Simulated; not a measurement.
**In started on a Si site in h-BN monolayer SiC, 50 atoms**

Aim: let the atoms about the defect relax, then read the frontier levels and the spin by PBEsol and r²SCAN.

Program: an electronic-structure code, PAW, plane waves. These are calculated values, not measurements.

1 further run of the same task is left out (for a known fault of the program).

**1. Starting point**

50 atoms (24 Si, 1 In, 25 C); a = 15.427 Å, b = 15.427 Å, c = 15.000 Å, α = 90.00°, β = 90.00°, γ = 120.00°. All atoms were shaken off their sites by about 0.02 Å along each axis. Defect site 1: (0.467, 0.533, 0.500). Starting moments add up to 1 μB.

Steps to follow: (2) PBEsol relaxation at the Γ point alone, on 1 × NVIDIA H100 80GB HBM3 with 2 threads of AMD EPYC 7R13; (3) r²SCAN single point at the Γ point alone, on 1 × NVIDIA H100 80GB HBM3 with 2 threads of AMD EPYC 7R13.

**2. Relaxing the atoms with PBEsol**

in.yaml reads:

```yaml
crystal:
  lattice:
    - [15.426840, 0.000000, 0.000000]
    - [-7.713420, 13.360035, 0.000000]
    - [0.000000, 0.000000, 15.000000]
  atoms:
    - { symbol: Si, position: [0.067547, 0.135265, 0.497231] }
    - { symbol: Si, position: [0.067236, 0.335052, 0.499200] }
    - { symbol: Si, position: [0.066815, 0.535663, 0.500929] }
    - { symbol: Si, position: [0.065709, 0.732298, 0.501382] }
    - { symbol: Si, position: [0.066422, 0.935961, 0.500978] }
    - { symbol: Si, position: [0.265696, 0.133020, 0.500238] }
    - { symbol: Si, position: [0.267239, 0.334984, 0.500016] }
    - { symbol: Si, position: [0.267828, 0.533075, 0.499960] }
    - { symbol: Si, position: [0.266284, 0.735099, 0.500070] }
    - { symbol: Si, position: [0.266212, 0.931757, 0.500088] }
    - { symbol: Si, position: [0.465371, 0.131916, 0.500454] }
    - { symbol: Si, position: [0.466717, 0.331993, 0.496092] }
    - { symbol: Si, position: [0.467170, 0.733700, 0.497632] }
    - { symbol: Si, position: [0.465765, 0.931881, 0.500769] }
    - { symbol: Si, position: [0.665790, 0.134495, 0.500665] }
    - { symbol: Si, position: [0.667033, 0.333790, 0.497556] }
    - { symbol: Si, position: [0.665725, 0.532737, 0.501506] }
    - { symbol: Si, position: [0.668734, 0.735176, 0.501741] }
    - { symbol: Si, position: [0.667401, 0.932294, 0.498571] }
    - { symbol: Si, position: [0.866293, 0.133910, 0.498831] }
    - { symbol: Si, position: [0.866391, 0.333166, 0.498850] }
    - { symbol: Si, position: [0.867127, 0.534661, 0.502103] }
    - { symbol: Si, position: [0.864542, 0.733288, 0.500458] }
    - { symbol: Si, position: [0.868964, 0.934586, 0.499553] }
    - { symbol: In, position: [0.465746, 0.534001, 0.500984], spin: 0.25 }
    - { symbol: C, position: [0.134643, 0.065645, 0.498422] }
    - { symbol: C, position: [0.132419, 0.265181, 0.498199] }
    - { symbol: C, position: [0.134421, 0.468393, 0.497341] }
    - { symbol: C, position: [0.133405, 0.665033, 0.498739] }
    - { symbol: C, position: [0.131914, 0.867320, 0.498062] }
    - { symbol: C, position: [0.332202, 0.064696, 0.499434] }
    - { symbol: C, position: [0.333099, 0.267797, 0.500310] }
    - { symbol: C, position: [0.332445, 0.466032, 0.501357], spin: 0.25 }
    - { symbol: C, position: [0.336796, 0.667978, 0.500965] }
    - { symbol: C, position: [0.334363, 0.866114, 0.499536] }
    - { symbol: C, position: [0.531340, 0.064719, 0.498422] }
    - { symbol: C, position: [0.531181, 0.265591, 0.499865] }
    - { symbol: C, position: [0.534039, 0.465988, 0.497807], spin: 0.25 }
    - { symbol: C, position: [0.533096, 0.668211, 0.499372], spin: 0.25 }
    - { symbol: C, position: [0.534070, 0.864905, 0.499900] }
    - { symbol: C, position: [0.733153, 0.064169, 0.501033] }
    - { symbol: C, position: [0.733461, 0.265951, 0.501291] }
    - { symbol: C, position: [0.732548, 0.466486, 0.500397] }
    - { symbol: C, position: [0.734387, 0.664316, 0.501348] }
    - { symbol: C, position: [0.734820, 0.866443, 0.500150] }
    - { symbol: C, position: [0.931500, 0.065070, 0.500018] }
    - { symbol: C, position: [0.933188, 0.266103, 0.501210] }
    - { symbol: C, position: [0.929331, 0.464444, 0.501722] }
    - { symbol: C, position: [0.934306, 0.669009, 0.501038] }
    - { symbol: C, position: [0.933731, 0.867531, 0.500511] }
kpoints:
  mp_grid: { grid: [1, 1, 1] }
hamiltonian:
  xc: pbesol
magnetization:
  spin_polarized: true
scf:
  occupations: { method: fermi_dirac, width: 0.01 }
relax:
  f_tol: 0.03
  max_steps: 80
  escape_saddle: false
  adjacent_minimum: "off"
output:
  forces: true
  eigenvalues: true
  populations: true
```

Command:

```console
> dft run in.yaml --threads 2 --pin off --max-ram 30400MiB --runs-dir r --events-out ev --progress --plain --backend cuda --devices 0, --max-vram 18GiB
```

What it wrote:

```text
Pseudopotentials: kind: paw
Functional definition: PBEsol
  exchange = pbesol_x
  correlation = pbesol_c
Crystal: 50 atoms, lattice volume = 3091.547 Å³
Basis set: ecut = 420 eV, 60399 PW (Γ), exchange–correlation on 216×216×216 points (8 copies of the dense FFT grid, shifted against one another)
Bands: 155, of which v1, the nominal top of the filled ones, is band 105 counted from 1 (104 counted from 0)
Symmetry: 1 space group operations
Space group: P1 (ITA 1), of the structure as read, at distance tolerance 1.5e-4 Å
Magnetic group: BNS 1.1 (UNI 1), of the structure as read, at distance tolerance 1.5e-4 Å
k-points: 1
Non-local potential: Si, projectors of the file, l = 0: 2, l = 1: 2, l = 2: 2
Non-local potential: In, projectors of the file, l = 0: 2, l = 1: 2, l = 2: 2, l = 3: 2
Non-local potential: C, projectors of the file, l = 0: 2, l = 1: 2, l = 2: 1
PAW form: soft (Blöchl's): semilocal exchange-correlation on the pseudo side does not see the compensation charge
PAW frozen core: Si, regenerated for the run's functional, and the local potential with it (the file was generated under x = pbe(κ = 0.804, μ = 0.2195149727645171), c = pbe(β = 0.06672455060314922))
PAW frozen core: In, regenerated for the run's functional, and the local potential with it (the file was generated under x = pbe(κ = 0.804, μ = 0.2195149727645171), c = pbe(β = 0.06672455060314922))
PAW frozen core: C, regenerated for the run's functional, and the local potential with it (the file was generated under x = pbe(κ = 0.804, μ = 0.2195149727645171), c = pbe(β = 0.06672455060314922))
PAW one-centre angular grid: Si, 110 points (default); XC on 64 Gauss nodes
PAW one-centre angular grid: In, 590 points (default); XC on 64 Gauss nodes
PAW one-centre angular grid: C, 110 points (default); XC on 64 Gauss nodes
Initial density: superposition of atomic densities (neutral atoms: chi_scale 0, normalization atom)
Starting moments: Σ|m| = 1 μB on 4 of 50 sites
Initial wavefunctions: pseudopotential atomic-orbital guess
Functional: x = pbesol(κ = 0.804, μ = 0.12345679012345678), c = pbesol(β = 0.046)
SCF iter   1: F=—  HF=-26651.894079 eV  |F-HF|=—  |Δ(HF+E_count)|=         —  Δρ=3.59e-2 (↑3.59e-2 ↓3.56e-2)  dr2=2.27e2  dr2_m=8.58e-2  M=0.982 μB ∫|m|=1.058 μB  β_m=0.30  ethr=3.10e-3  ⟨swp⟩=8.0  Hψ=1732  notcnv=0  defer=8
preconditioner: auto → Resta (q_TF=auto, 1.741 Å⁻¹)  ε∞=1.6  [insulator: Δε(μ)=0.064 eV  Ē_g=12.035 eV  σ=0.010 eV  W_gap=0.92  n_scr=266 (ndim 8)  ℏωp=9.7 eV  f_vac=0.652  D(μ)=8.71/eV (n_scr^D=20)  ε∞_Penn≈1.6  vacuum switching on, ρ_ref=1.1e-2 e/Å³]
spin=Collinear: Resta preconditioning applied to the charge; magnetization (m = ρ↑ − ρ↓) channel mixes plain (no charge-response kernel on spin).
SCF iter   2: F=—  HF=-26592.749812 eV  |F-HF|=—  |Δ(HF+E_count)|=    5.91e1  Δρ=1.38e-2 (↑1.36e-2 ↓1.38e-2)  dr2=3.11e1  dr2_m=4.98e-2  M=1.000 μB ∫|m|=1.058 μB  β_m=0.30  ethr=3.10e-3  ⟨swp⟩=3.0  Hψ=730  notcnv=0  defer=88
SCF iter   3: F=—  HF=-26584.609176 eV  |F-HF|=—  |Δ(HF+E_count)|=    8.14e0  Δρ=7.18e-3 (↑6.66e-3 ↓7.18e-3)  dr2=4.43e0  dr2_m=3.31e-2  M=0.998 μB ∫|m|=1.091 μB  β_m=0.30  ethr=3.10e-3  ⟨swp⟩=3.0  Hψ=453  notcnv=0  defer=88
SCF iter   4: F=—  HF=-26583.779041 eV  |F-HF|=—  |Δ(HF+E_count)|=   8.30e-1  Δρ=4.75e-3 (↑4.42e-3 ↓4.75e-3)  dr2=1.75e0  dr2_m=1.75e-2  M=1.000 μB ∫|m|=1.080 μB  β_m=0.30  ethr=2.12e-3  ⟨swp⟩=2.0  Hψ=384  notcnv=0  defer=88
SCF iter   5: F=—  HF=-26583.479540 eV  |F-HF|=—  |Δ(HF+E_count)|=   3.00e-1  Δρ=2.65e-3 (↑1.18e-3 ↓2.65e-3)  dr2=9.39e-1  dr2_m=3.25e-2  M=0.999 μB ∫|m|=1.111 μB  β_m=0.30  ethr=8.37e-4  ⟨swp⟩=3.5  Hψ=417  notcnv=0  defer=88
SCF iter   6: F=—  HF=-26583.393142 eV  |F-HF|=—  |Δ(HF+E_count)|=   8.64e-2  Δρ=7.98e-4 (↑7.18e-4 ↓7.98e-4)  dr2=4.80e-2  dr2_m=5.76e-3  M=1.000 μB ∫|m|=1.081 μB  β_m=0.30  ethr=4.49e-4  ⟨swp⟩=2.5  Hψ=319  notcnv=0  defer=88
SCF iter   7: F=—  HF=-26583.400980 eV  |F-HF|=—  |Δ(HF+E_count)|=   7.84e-3  Δρ=6.10e-4 (↑4.60e-4 ↓6.10e-4)  dr2=1.97e-2  dr2_m=4.46e-3  M=1.000 μB ∫|m|=1.096 μB  β_m=0.30  ethr=2.30e-5  ⟨swp⟩=3.0  Hψ=410  notcnv=0  defer=88
Mixer restart at iter 7: flushing history
spin-set hold released at iteration 7 (site moments contracting): the magnetisation degrees of freedom join the quasi-Newton model from the next iteration; the mixer history was flushed
SCF iter   8: F=—  HF=-26583.407068 eV  |F-HF|=—  |Δ(HF+E_count)|=   6.09e-3  Δρ=6.90e-4 (↑3.72e-4 ↓6.90e-4)  dr2=5.49e-2  dr2_m=3.57e-3  M=1.000 μB ∫|m|=1.097 μB  β_m=0.30  ethr=9.41e-6  ⟨swp⟩=3.0  Hψ=358  notcnv=0  defer=88
SCF iter   9: F=—  HF=-26583.409972 eV  |F-HF|=—  |Δ(HF+E_count)|=   2.90e-3  Δρ=8.68e-4 (↑2.95e-4 ↓8.68e-4)  dr2=7.67e-2  dr2_m=5.44e-3  M=1.000 μB ∫|m|=1.111 μB  β_m=0.10  ethr=9.41e-6  ⟨swp⟩=3.0  Hψ=493  notcnv=0  defer=88
SCF iter  10: F=—  HF=-26583.407547 eV  |F-HF|=—  |Δ(HF+E_count)|=   2.43e-3  Δρ=4.58e-4 (↑2.41e-4 ↓4.58e-4)  dr2=1.01e-2  dr2_m=2.44e-3  M=1.000 μB ∫|m|=1.108 μB  β_m=0.04  ethr=9.41e-6  ⟨swp⟩=2.5  Hψ=297  notcnv=0  defer=88
SCF iter  11: F=—  HF=-26583.408144 eV  |F-HF|=—  |Δ(HF+E_count)|=   5.98e-4  Δρ=2.88e-4 (↑2.13e-4 ↓2.88e-4)  dr2=3.06e-3  dr2_m=1.21e-3  M=1.000 μB ∫|m|=1.107 μB  β_m=0.26  ethr=4.84e-6  ⟨swp⟩=1.5  Hψ=223  notcnv=0  defer=88
SCF iter  12: F=—  HF=-26583.411091 eV  |F-HF|=—  |Δ(HF+E_count)|=   2.95e-3  Δρ=3.21e-4 (↑1.46e-4 ↓3.21e-4)  dr2=1.44e-2  dr2_m=5.00e-4  M=1.000 μB ∫|m|=1.110 μB  β_m=0.25  ethr=1.46e-6  ⟨swp⟩=3.0  Hψ=451  notcnv=0  defer=88  recentre
SCF iter  13: F=—  HF=-26583.409961 eV  |F-HF|=—  |Δ(HF+E_count)|=   1.13e-3  Δρ=1.49e-4 (↑1.29e-4 ↓1.49e-4)  dr2=8.29e-4  dr2_m=3.83e-4  M=1.000 μB ∫|m|=1.113 μB  β_m=0.32  ethr=1.46e-6  ⟨swp⟩=2.0  Hψ=396  notcnv=0  defer=88
SCF iter  14: F=—  HF=-26583.410946 eV  |F-HF|=—  |Δ(HF+E_count)|=   9.85e-4  Δρ=6.04e-5 (↑4.05e-5 ↓6.04e-5)  dr2=2.66e-4  dr2_m=4.45e-5  M=1.000 μB ∫|m|=1.121 μB  β_m=0.38  ethr=3.96e-7  ⟨swp⟩=2.5  Hψ=432  notcnv=0  defer=88
SCF iter  15: F=—  HF=-26583.411024 eV  |F-HF|=—  |Δ(HF+E_count)|=   7.79e-5  Δρ=3.60e-5 (↑1.51e-5 ↓3.60e-5)  dr2=7.34e-5  dr2_m=1.48e-5  M=1.000 μB ∫|m|=1.125 μB  β_m=0.49  ethr=1.27e-7  ⟨swp⟩=2.0  Hψ=403  notcnv=0  defer=88
SCF iter  16: F=—  HF=-26583.411034 eV  |F-HF|=—  |Δ(HF+E_count)|=   9.88e-6  Δρ=2.41e-5 (↑5.78e-6 ↓2.41e-5)  dr2=3.82e-5  dr2_m=5.49e-6  M=1.000 μB ∫|m|=1.126 μB  β_m=0.47  ethr=3.51e-8  ⟨swp⟩=2.0  Hψ=332  notcnv=0  defer=88
SCF iter  17: F=—  HF=-26583.411035 eV  |F-HF|=—  |Δ(HF+E_count)|=   4.06e-7  Δρ=1.24e-5 (↑4.29e-6 ↓1.24e-5)  dr2=1.12e-5  dr2_m=1.58e-6  M=1.000 μB ∫|m|=1.126 μB  β_m=0.46  ethr=1.08e-8  ⟨swp⟩=30.5  Hψ=2946  notcnv=0
SCF iter  18: F=—  HF=-26583.411035 eV  |F-HF|=—  |Δ(HF+E_count)|=   1.04e-7  Δρ=5.29e-6 (↑2.43e-6 ↓5.29e-6)  dr2=1.37e-6  dr2_m=3.44e-7  M=1.000 μB ∫|m|=1.126 μB  β_m=0.57  ethr=5.34e-9  ⟨swp⟩=5.0  Hψ=814  notcnv=0
SCF iter  19: F=—  HF=-26583.411035 eV  |F-HF|=—  |Δ(HF+E_count)|=   2.87e-7  Δρ=5.81e-6 (↑8.04e-7 ↓5.81e-6)  dr2=2.73e-6  dr2_m=2.82e-7  M=1.000 μB ∫|m|=1.126 μB  β_m=0.47  ethr=6.56e-10  ⟨swp⟩=4.0  Hψ=664  notcnv=0
SCF iter  20: F=-26583.411034 eV  HF=-26583.411035 eV  |F-HF|=3.87e-7  |Δ(HF+E_count)|=   5.39e-8  Δρ=2.28e-6 (↑6.97e-7 ↓2.28e-6)  dr2=4.96e-7  dr2_m=3.32e-8  M=1.000 μB ∫|m|=1.126 μB  ethr=6.56e-10  ⟨swp⟩=4.5  Hψ=744  notcnv=0
[... from here the SCF cycle lines were not kept, up to the last twenty ...]
relax step   1: F+E_penalty+E_count = -26583.41103447 eV  Δ(F+E_penalty+E_count) = +0.000e0 eV  max|allowed force component| = 8.916e0 eV/Å  Δτ_max = 0.0000 Å  (20 SCF iters, dr2 threshold 2.25e-5 eV, accepted)
[... from here on, the SCF cycles and remarks between the steps are left out ...]
relax step   2: F+E_penalty+E_count = -26586.16645082 eV  Δ(F+E_penalty+E_count) = -2.755e0 eV  max|allowed force component| = 2.506e0 eV/Å  Δτ_max = 0.1573 Å  (34 SCF iters, dr2 threshold 1.00e-4 eV, accepted)
relax step   3: F+E_penalty+E_count = -26586.60622191 eV  Δ(F+E_penalty+E_count) = -4.398e-1 eV  max|allowed force component| = 1.858e-1 eV/Å  Δτ_max = 0.1083 Å  (13 SCF iters, dr2 threshold 1.00e-4 eV, accepted)
relax step   4: F+E_penalty+E_count = -26586.61526077 eV  Δ(F+E_penalty+E_count) = -9.039e-3 eV  max|allowed force component| = 6.154e-2 eV/Å  Δτ_max = 0.0334 Å  (31 SCF iters, dr2 threshold 2.16e-6 eV, accepted)
relax step   5: F+E_penalty+E_count = -26586.64573543 eV  Δ(F+E_penalty+E_count) = -3.047e-2 eV  max|allowed force component| = 1.918e-1 eV/Å  Δτ_max = 0.2000 Å  (20 SCF iters, accepted)
relax step   6: F+E_penalty+E_count = -26586.67786567 eV  Δ(F+E_penalty+E_count) = -3.213e-2 eV  max|allowed force component| = 1.866e-1 eV/Å  Δτ_max = 0.1097 Å  (16 SCF iters, dr2 threshold 4.04e-6 eV, accepted)
relax step   7: F+E_penalty+E_count = -26586.72386156 eV  Δ(F+E_penalty+E_count) = -4.600e-2 eV  max|allowed force component| = 2.392e-1 eV/Å  Δτ_max = 0.1413 Å  (15 SCF iters, dr2 threshold 3.30e-5 eV, accepted)
relax step   8: F+E_penalty+E_count = -26586.77368462 eV  Δ(F+E_penalty+E_count) = -4.982e-2 eV  max|allowed force component| = 2.101e-1 eV/Å  Δτ_max = 0.1405 Å  (13 SCF iters, dr2 threshold 5.41e-5 eV, accepted)
relax step   9: F+E_penalty+E_count = -26586.83210775 eV  Δ(F+E_penalty+E_count) = -5.842e-2 eV  max|allowed force component| = 6.784e-2 eV/Å  Δτ_max = 0.1921 Å  (12 SCF iters, dr2 threshold 3.41e-5 eV, accepted)
relax step  10: F+E_penalty+E_count = -26586.84957354 eV  Δ(F+E_penalty+E_count) = -1.747e-2 eV  max|allowed force component| = 1.263e-1 eV/Å  Δτ_max = 0.2000 Å  (17 SCF iters, accepted)
relax step  11: F+E_penalty+E_count = -26586.85029619 eV  Δ(F+E_penalty+E_count) = -7.227e-4 eV  max|allowed force component| = 1.652e-1 eV/Å  Δτ_max = 0.0632 Å  (13 SCF iters, dr2 threshold 1.66e-6 eV, accepted)
relax step  12: F+E_penalty+E_count = -26586.84430983 eV  Δ(F+E_penalty+E_count) = +5.986e-3 eV  max|allowed force component| = 2.617e-1 eV/Å  Δτ_max = 0.0892 Å  (11 SCF iters, dr2 threshold 2.73e-5 eV, rejected (line search))
relax step  13: F+E_penalty+E_count = -26586.85374460 eV  Δ(F+E_penalty+E_count) = -3.448e-3 eV  max|allowed force component| = 3.675e-2 eV/Å  Δτ_max = 0.0220 Å  (16 SCF iters, accepted)
relax step  14: F+E_penalty+E_count = -26586.85412120 eV  Δ(F+E_penalty+E_count) = -3.766e-4 eV  max|allowed force component| = 2.327e-2 eV/Å  Δτ_max = 0.0096 Å  (14 SCF iters, accepted)
SCF converged after 14 iterations
Magnetization: 0.9998 μB (104.9999 up, 104.0001 down)
Absolute magnetization: 1.1555 μB (∫|ρ↑−ρ↓|, with the PAW one-centre terms)
Spin contamination: 0.0031 ħ² per cell (⟨S²⟩ above its minimum at these occupations)
Per-site moments (μB) at R_I (Å): [(0.0005344214738874591, 0.7291120927285102), (-0.0001849227547011872, 0.7353833879088834), (0.0005248379573165478, 0.7291638718356536), (0.0002865193517659449, 0.7337588545614797), (0.00030239179140141543, 0.7338526843948564), (-0.000576053403784033, 0.7358309979229849), (0.00020814180649472895, 0.7234585225190947), (0.0001642764497472937, 0.7234717989375242), (- [...]
Free energy (F): -26586.854121 eV
Harris-Foulkes:  -26586.854121 eV  (|F-HF|=1.31e-10)
Internal energy: -26586.850201 eV  (E = F + TS)
E sigma→0 (E₀):  -26586.852161 eV
Entropy (-TS):   -0.003921 eV (-0.078 meV/atom)
Fermi energy:    -2.681042 eV
--- Per-component energies (eV) ---
  E_band       = -1777.476502
  E_kinetic    = 3490.981764
  E_local      = -40783.454714  (includes V_loc(G=0)·N_el)
  E_nonlocal   = 1667.765350
  E_hartree    = 18543.510566
  E_xc         = -2720.049568
  E_vxc        = -2707.203115  (∫ρ·V_xc dr)
  E_paw        = -18443.821009  (= ΣΔE_a)
  E_vpaw       = -532.587253  (= ΣTr[D̂ρ^β])
  E_aug_tail   = 0.000392  (compensation charges beyond the density's cutoff)
  E_ewald      = 11656.696149
  E_core_change = 1.520871  (= ΣΔE_core)
  E_smearing   = -0.003921  (= −TS)
  E_closure    = 0.000000  (closes the sum)
  Σ components = -26586.854121   (vs F -26586.854121, Δ=0.00e0)
--- Forces (eV/Å), atoms counted from 1 ---
  atom   1  Si     0.00444986    -0.02327262     0.00224666
  atom   2  Si    -0.00929142    -0.00007059    -0.00509042
  atom   3  Si    -0.01372171     0.00810662     0.00110085
[... 3 atoms left out ...]
  atom   7  Si     0.00039218     0.01382190    -0.00465208
  atom   8  Si     0.00805548     0.00141279     0.00385055
[... 3 atoms left out ...]
  atom  12  Si    -0.00567413    -0.00149952     0.00087926
  atom  13  Si    -0.00041201    -0.01107210    -0.00423427
  atom  14  Si     0.01828592     0.00032780     0.00215014
[... 2 atoms left out ...]
  atom  17  Si    -0.02326345    -0.00052685     0.00383211
  atom  18  Si    -0.00864918    -0.01796414     0.00230277
[... 4 atoms left out ...]
  atom  23  Si     0.01722513     0.00726641    -0.00204819
[... 1 atom left out ...]
  atom  25  In    -0.00310044     0.00125852    -0.00198681
[... 1 atom left out ...]
  atom  27  C      0.00810756     0.01733960     0.00374040
[... 5 atoms left out ...]
  atom  33  C      0.00938282     0.00667334    -0.00435377
[... 4 atoms left out ...]
  atom  38  C      0.00201395     0.00401200    -0.00046699
  atom  39  C      0.00123143     0.00025734     0.00115528
  atom  40  C     -0.01606798     0.00815033     0.00097266
[... 10 atoms left out ...]
  max |Σ_I F_I| component: 3.40e-6 eV/Å
--- Band table (eV) ---
  k-point 0 ↑: bands = [... 92 lower levels ..., "-3.9240", "-3.9192", "-3.8807", "-3.8266", "-3.6195", "-3.4353", "-3.4148", "-2.9778", "-2.9641", "-2.9229", "-2.8931", "-2.8727", "-2.7713", "-0.0116", "0.0024", "0.0430", "0.0764", "0.0915", "0.1984", "0.5016", "0.6928", "0.7444", "0.7687", "0.8197", ... 39 higher levels ...]
[... 1 line left out ...]
--- Relaxed structure (14 steps of the walk, 13 accepted, 0 SCFs on fresh bases) ---
  F+E_penalty+E_count = -26586.85412120 eV   max|allowed force component| = 2.327e-2 eV/Å
  atoms:
    - { symbol: Si, position: [0.06639227669504365, 0.1329518413931338, 0.489521559210931] }
    - { symbol: Si, position: [0.06615827245140024, 0.3330610021463683, 0.4933052713325603] }
[... 4 atoms left out ...]
    - { symbol: Si, position: [0.26101238067929544, 0.330805892149529, 0.5265910797251382] }
    - { symbol: Si, position: [0.2610506051221182, 0.5300928437769924, 0.52670498468431] }
[... 3 atoms left out ...]
    - { symbol: Si, position: [0.4672778879661421, 0.32987353902054933, 0.5169213033157386] }
    - { symbol: Si, position: [0.4673422818858422, 0.7374241328039685, 0.5175374326763426] }
[... 3 atoms left out ...]
    - { symbol: Si, position: [0.6706761058474493, 0.5328908531679944, 0.5130731407369739] }
[... 7 atoms left out ...]
    - { symbol: In, position: [0.46517971548308257, 0.5325367524835143, 0.5668302028558498] }
[... 7 atoms left out ...]
    - { symbol: C, position: [0.31136727292289157, 0.45559041069997397, 0.5607254019082917] }
[... 4 atoms left out ...]
    - { symbol: C, position: [0.5429581405906133, 0.45842173806151, 0.5400943503894384] }
    - { symbol: C, position: [0.5430198342206409, 0.684561206804561, 0.5407463947051607] }
[... 11 atoms left out; the next input holds them all, rounded ...]
--- Löwdin populations: 50 sites ---
  site symbol       q [e]    m [muB]
     0     Si      2.8697     0.0028
     1     Si      2.8723    -0.0019
[... 4 atoms left out ...]
     6     Si      2.8922    -0.0014
     7     Si      2.8927    -0.0018
[... 3 atoms left out ...]
    11     Si      2.8953    -0.0151
    12     Si      2.8957    -0.0152
[... 3 atoms left out ...]
    16     Si      2.8827    -0.0010
[... 7 atoms left out ...]
    24     In     12.1272    -0.0130
[... 7 atoms left out ...]
    32      C      5.0026     0.0148
[... 4 atoms left out ...]
    37      C      4.9429     0.2494
    38      C      4.9443     0.2442
[... 11 atoms left out ...]
  spilling = 0.012682 (of n_electrons = 209.000000)
```

Wall time 2.1 min (1 × NVIDIA H100 80GB HBM3 with 2 threads of AMD EPYC 7R13, shared host); peak host memory 1.8 GiB.

The walk:

| accepted step | energy change (eV) | largest force component (eV/Å) | SCF cycles |
| --- | --- | --- | --- |
| 1 | 0.000 | 8.916 | 20 |
| 2 | -2.755 | 2.506 | 34 |
| 3 | -3.195 | 0.186 | 13 |
| 4 | -3.204 | 0.062 | 31 |
| 5 | -3.235 | 0.192 | 20 |
| 6 | -3.267 | 0.187 | 16 |
| 7 | -3.313 | 0.239 | 15 |
| 8 | -3.363 | 0.210 | 13 |
| 9 | -3.421 | 0.068 | 12 |
| 10 | -3.439 | 0.126 | 17 |
| 11 | -3.439 | 0.165 | 13 |
| 12 | -3.443 | 0.037 | 16 |
| 13 | -3.443 | 0.023 | 14 |

Largest shifts, less the median shift:

| atom | shift (Å) | dx | dy | dz |
| --- | --- | --- | --- | --- |
| In25 | 1.082 | 0.001 | -0.019 | 1.081 |
| C33 | 1.024 | -0.246 | -0.139 | 0.984 |
| C38 | 0.760 | 0.195 | -0.101 | 0.728 |
| C39 | 0.747 | 0.026 | 0.219 | 0.714 |
| Si8 | 0.503 | -0.083 | -0.040 | 0.495 |
| Si7 | 0.500 | -0.065 | -0.056 | 0.492 |
| Si12 | 0.408 | 0.024 | -0.028 | 0.406 |
| Si13 | 0.396 | -0.027 | 0.050 | 0.392 |

Neighbours of the placed atom In25, before and after:

| atom | before (Å) | after (Å) | own shift (Å) |
| --- | --- | --- | --- |
| C33 | 1.781 | 2.057 | 0.934 |
| C39 | 1.793 | 2.069 | 0.658 |
| C38 | 1.822 | 2.069 | 0.672 |
| Si8 | 3.046 | 3.188 | 0.411 |
| Si7 | 3.066 | 3.189 | 0.408 |
| Si13 | 3.070 | 3.230 | 0.304 |
| Si12 | 3.125 | 3.231 | 0.315 |
| Si18 | 3.118 | 3.268 | 0.179 |

Spacing of the frontier levels at the Γ point alone: 0.06 eV (-2.711 to -2.651 eV).

Where the spin sits (Löwdin, μB): C38 +0.25, C39 +0.24, C45 +0.06, C43 +0.06, C34 +0.06, C32 +0.06.

The top filled level lies 5.20 eV and the lowest empty level 5.14 eV below the vacuum level.

[end of part 1 of 2]
